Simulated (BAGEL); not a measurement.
# Ge2SiH8 (SMILES [GeH3][SiH2][GeH3]), step by step

Aim: the energy (HF/def2-SV(P)), then a single-point energy (NEVPT2(2,2)/def2-SV(P)) of Ge2SiH8. 

The results are computed with BAGEL 1.2.2.

## Step 1: Starting point

The species is Ge2SiH8 (11 atoms), meant as a singlet with charge 0. SMILES: `[GeH3][SiH2][GeH3]`. The Ge1–H4 distance was set to 4.307 Å, away from the relaxed value. At this shape a bond of the SMILES string is far longer than usual.

Bond lengths: Ge1–Si2 2.379 Å, Si2–Ge3 2.379 Å, Ge1–H5 1.538 Å, Ge1–H6 1.538 Å, Si2–H7 1.489 Å, Si2–H8 1.489 Å, Ge3–H9 1.538 Å, Ge3–H10 1.538 Å, Ge3–H11 1.538 Å. Some angles: Ge1–Si2–Ge3 110.5°, Ge1–Si2–H7 109.5°, Ge1–Si2–H8 109.5°, Ge3–Si2–H7 109.5°, Ge3–Si2–H8 109.5°, Si2–Ge1–H5 110.1°, Si2–Ge1–H6 110.1°, Si2–Ge3–H9 110.1°, Si2–Ge3–H10 110.1°, Si2–Ge3–H11 111.3°.

## Step 2: The energy at HF/def2-SV(P) (density fitting with svp-jkfit) (run 1)

hf.json reads:

```json
{ "bagel": [

{
  "title": "molecule",
  "basis": "def2-sv_p_.json",
  "df_basis": "svp-jkfit",
  "geometry": [
    { "atom": "Ge", "xyz": [     2.03465300,     2.68613230,     1.40532696 ] },
    { "atom": "Si", "xyz": [     3.72501302,    -1.43195887,     2.02893658 ] },
    { "atom": "Ge", "xyz": [     7.60178616,    -1.21615214,     4.29377334 ] },
    { "atom": "H", "xyz": [    -4.99530204,     2.41469204,    -2.68586774 ] },
    { "atom": "H", "xyz": [     3.91228488,     4.31942259,    -0.09624942 ] },
    { "atom": "H", "xyz": [     1.55938688,     3.96925634,     3.96968531 ] },
    { "atom": "H", "xyz": [     4.16040592,    -2.65744626,    -0.46606882 ] },
    { "atom": "H", "xyz": [     1.88177416,    -2.99721902,     3.46720713 ] },
    { "atom": "H", "xyz": [     7.17603087,     0.02861045,     6.88553272 ] },
    { "atom": "H", "xyz": [     9.53081859,     0.38350102,     2.82129874 ] },
    { "atom": "H", "xyz": [     8.72919677,    -3.86139077,     4.71593816 ] }
  ]
},

{ "title": "hf" },

{ "title": "print", "file": "orbitals.molden", "orbitals": "true" }

]}
```

The basis set def2-SV(P) is read from a file made from the Basis Set Exchange's data (not shown).

Command:

```bash
$ BAGEL_NUM_THREADS=1 BAGEL hf.json > hf.out
```

The log of the run:

```text
* using 1 threads per process

  ===============================================================
  ===============================================================

  *** Geometry ***

  { "atom" : "Ge", "xyz" : [      2.034653,      2.686132,      1.405327 ] },
  { "atom" : "Si", "xyz" : [      3.725013,     -1.431959,      2.028937 ] },
  { "atom" : "Ge", "xyz" : [      7.601786,     -1.216152,      4.293773 ] },
  { "atom" : "H", "xyz" : [     -4.995302,      2.414692,     -2.685868 ] },
  { "atom" : "H", "xyz" : [      3.912285,      4.319423,     -0.096249 ] },
  { "atom" : "H", "xyz" : [      1.559387,      3.969256,      3.969685 ] },
  { "atom" : "H", "xyz" : [      4.160406,     -2.657446,     -0.466069 ] },
  { "atom" : "H", "xyz" : [      1.881774,     -2.997219,      3.467207 ] },
  { "atom" : "H", "xyz" : [      7.176031,      0.028610,      6.885533 ] },
  { "atom" : "H", "xyz" : [      9.530819,      0.383501,      2.821299 ] },
  { "atom" : "H", "xyz" : [      8.729197,     -3.861391,      4.715938 ] },

  Number of auxiliary basis functions:      804

  Since a DF basis is specified, we compute 2- and 3-index integrals:
    o Being stored without compression. Storage requirement is 0.062 GB

  Number of basis functions:       98
  Number of electrons      :       86

    * METHOD: MOLECULE                             0.84

  *** RHF ***

  === Nuclear Repulsion ===
   465.8759536313

      * DIIS with orbital gradients will be used.

  === RHF iteration (def2-sv_p_.json) ===
      0      -4443.28935297          0.00735427           0.43
      1      -4443.20610112          0.00888567           0.41
      2      -4443.42030163          0.00295957           0.41
      3      -4443.43641712          0.00113267           0.40
      4      -4443.43841812          0.00053299           0.40
      5      -4443.43889151          0.00010975           0.40
      6      -4443.43891742          0.00002363           0.41
      7      -4443.43891849          0.00001002           0.41
      8      -4443.43891880          0.00000338           0.41
      9      -4443.43891883          0.00000147           0.41
     10      -4443.43891884          0.00000045           0.41
     11      -4443.43891884          0.00000021           0.41
     12      -4443.43891884          0.00000008           0.41
     13      -4443.43891884          0.00000005           0.40
     14      -4443.43891884          0.00000001           0.40
     15      -4443.43891884          0.00000001           0.40
    * SCF iteration converged.

    * Permanent dipole moment:
           (   -2.039108,     0.292152,    -1.154820) a.u.

    * METHOD: HF                                   7.21

    * METHOD: PRINT                                0.02

  ===============================================================
```

Wall time 8.4 s (1 thread of Arm Neoverse V1, shared host); peak memory 0.26 GiB.

## Step 3: A single-point energy at NEVPT2(2,2)/def2-SV(P) (density fitting with svp-jkfit) (run 2)

job.json reads:

```json
{ "bagel": [

{
  "title": "molecule",
  "basis": "def2-sv_p_.json",
  "df_basis": "svp-jkfit",
  "geometry": [
    { "atom": "Ge", "xyz": [     2.03465300,     2.68613230,     1.40532696 ] },
    { "atom": "Si", "xyz": [     3.72501302,    -1.43195887,     2.02893658 ] },
    { "atom": "Ge", "xyz": [     7.60178616,    -1.21615214,     4.29377334 ] },
    { "atom": "H", "xyz": [    -4.99530204,     2.41469204,    -2.68586774 ] },
    { "atom": "H", "xyz": [     3.91228488,     4.31942259,    -0.09624942 ] },
    { "atom": "H", "xyz": [     1.55938688,     3.96925634,     3.96968531 ] },
    { "atom": "H", "xyz": [     4.16040592,    -2.65744626,    -0.46606882 ] },
    { "atom": "H", "xyz": [     1.88177416,    -2.99721902,     3.46720713 ] },
    { "atom": "H", "xyz": [     7.17603087,     0.02861045,     6.88553272 ] },
    { "atom": "H", "xyz": [     9.53081859,     0.38350102,     2.82129874 ] },
    { "atom": "H", "xyz": [     8.72919677,    -3.86139077,     4.71593816 ] }
  ]
},

{ "title": "hf" },

{ "title": "casscf", "nstate": 1, "nact": 2, "nclosed": 42, "nspin": 0, "active": [43, 44], "maxiter": 200, "natocc": "true" },

{
  "title": "nevpt2",
  "nstate": 1,
  "nact": 2,
  "nclosed": 42,
  "nspin": 0,
  "active": [43, 44],
  "maxiter": 200,
  "natocc": "true",
  "ncore": 23
},

{ "title": "print", "file": "orbitals.molden", "orbitals": "true" }

]}
```

The basis set def2-SV(P) is read from a file made from the Basis Set Exchange's data (not shown).

Command:

```bash
$ BAGEL_NUM_THREADS=1 BAGEL job.json > job.out
```

The log of the run:

```text
* using 1 threads per process

  ===============================================================
  ===============================================================

  *** Geometry ***

  { "atom" : "Ge", "xyz" : [      2.034653,      2.686132,      1.405327 ] },
  { "atom" : "Si", "xyz" : [      3.725013,     -1.431959,      2.028937 ] },
  { "atom" : "Ge", "xyz" : [      7.601786,     -1.216152,      4.293773 ] },
  { "atom" : "H", "xyz" : [     -4.995302,      2.414692,     -2.685868 ] },
  { "atom" : "H", "xyz" : [      3.912285,      4.319423,     -0.096249 ] },
  { "atom" : "H", "xyz" : [      1.559387,      3.969256,      3.969685 ] },
  { "atom" : "H", "xyz" : [      4.160406,     -2.657446,     -0.466069 ] },
  { "atom" : "H", "xyz" : [      1.881774,     -2.997219,      3.467207 ] },
  { "atom" : "H", "xyz" : [      7.176031,      0.028610,      6.885533 ] },
  { "atom" : "H", "xyz" : [      9.530819,      0.383501,      2.821299 ] },
  { "atom" : "H", "xyz" : [      8.729197,     -3.861391,      4.715938 ] },

  Number of auxiliary basis functions:      804

  Since a DF basis is specified, we compute 2- and 3-index integrals:
    o Being stored without compression. Storage requirement is 0.062 GB

  Number of basis functions:       98
  Number of electrons      :       86

    * METHOD: MOLECULE                             0.83

  *** RHF ***

  === Nuclear Repulsion ===
   465.8759536313

      * DIIS with orbital gradients will be used.

  === RHF iteration (def2-sv_p_.json) ===
      0      -4443.28935297          0.00735427           0.41
      1      -4443.20610112          0.00888567           0.41
      2      -4443.42030163          0.00295957           0.41
      3      -4443.43641712          0.00113267           0.40
      4      -4443.43841812          0.00053299           0.40
      5      -4443.43889151          0.00010975           0.41
      6      -4443.43891742          0.00002363           0.41
      7      -4443.43891849          0.00001002           0.41
      8      -4443.43891880          0.00000338           0.40
      9      -4443.43891883          0.00000147           0.41
     10      -4443.43891884          0.00000045           0.41
     11      -4443.43891884          0.00000021           0.40
     12      -4443.43891884          0.00000008           0.40
     13      -4443.43891884          0.00000005           0.40
     14      -4443.43891884          0.00000001           0.40
     15      -4443.43891884          0.00000001           0.39
    * SCF iteration converged.

    * Permanent dipole moment:
           (   -2.039108,     0.292152,    -1.154820) a.u.

    * METHOD: HF                                   7.11

  ---------------------------
      CASSCF calculation
  ---------------------------

    ==== Active orbitals : =====
         Orbital 43
         Orbital 44
    ============================

    * nstate   :      1
    * nclosed  :     42
    * nact     :      2
    * nvirt    :     54
  === CASSCF iteration (def2-sv_p_.json) ===

    * Using the second-order algorithm

      0  0     -4443.54574206     5.05e-03      0.09

      1  0     -4443.57130240     2.79e-04      1.87

      2  0     -4443.57138404     4.98e-05      1.79

      3  0     -4443.57138601     1.15e-05      1.83

      4  0     -4443.57138611     2.63e-06      1.79

      5  0     -4443.57138612     6.05e-07      1.86

      6  0     -4443.57138612     1.39e-07      1.75

      7  0     -4443.57138612     3.20e-08      1.58

      8  0     -4443.57138612     7.35e-09      1.44

    * Second-order optimization converged. *

     guess   0:   closed 1.                   open ..

  === FCI iteration ===

      0  0     -4443.41508810     9.04e-02      0.00
      1  0     -4443.56801127     1.70e-02      0.00
      2  0 *   -4443.57138612     3.93e-16      0.00

     * ci vector, state   0, <S^2> = 0.0000
       2.     0.7528593575
       .2    -0.6581814247

    * METHOD: CASSCF                              14.87

    * freezing 23 orbitals

  === DF-NEVPT2 calculation ===

    * 3-index integral transformation done
    * assembly done

      NEVPT2 correlation energy:   -0.5019277076      0.30

          (+0)     -0.4725202861
          (+0)'    -0.0037600749
          (+1)     -0.0064724908
          (+1)'    -0.0000000000
          (+2)     -0.0000120770
          (-1)     -0.0191520435
          (-1)'     0.0000000000
          (-2)     -0.0000107351

      NEVPT2 total energy:       -4444.0733138272

    * METHOD: NEVPT2                               0.91

    * METHOD: PRINT                                0.02

  ===============================================================
```

Wall time 24 s (1 thread of Arm Neoverse V1, shared host); peak memory 0.28 GiB.

## Step 4: Results

```
                                   quantity           value
         run 1, HF/def2-SV(P): total energy  -4443.43892 Eh
        run 1, HF/def2-SV(P): dipole moment          6.00 D
          run 1, HF/def2-SV(P): HOMO energy        -6.63 eV
          run 1, HF/def2-SV(P): LUMO energy        -2.31 eV
        run 1, HF/def2-SV(P): HOMO–LUMO gap         4.32 eV
run 2, NEVPT2(2,2)/def2-SV(P): total energy  -4444.07331 Eh
```

One bond (run 1, HF/def2-SV(P)) is far stretched, which a spin-restricted single reference describes badly; a broken-symmetry solution may lie lower.
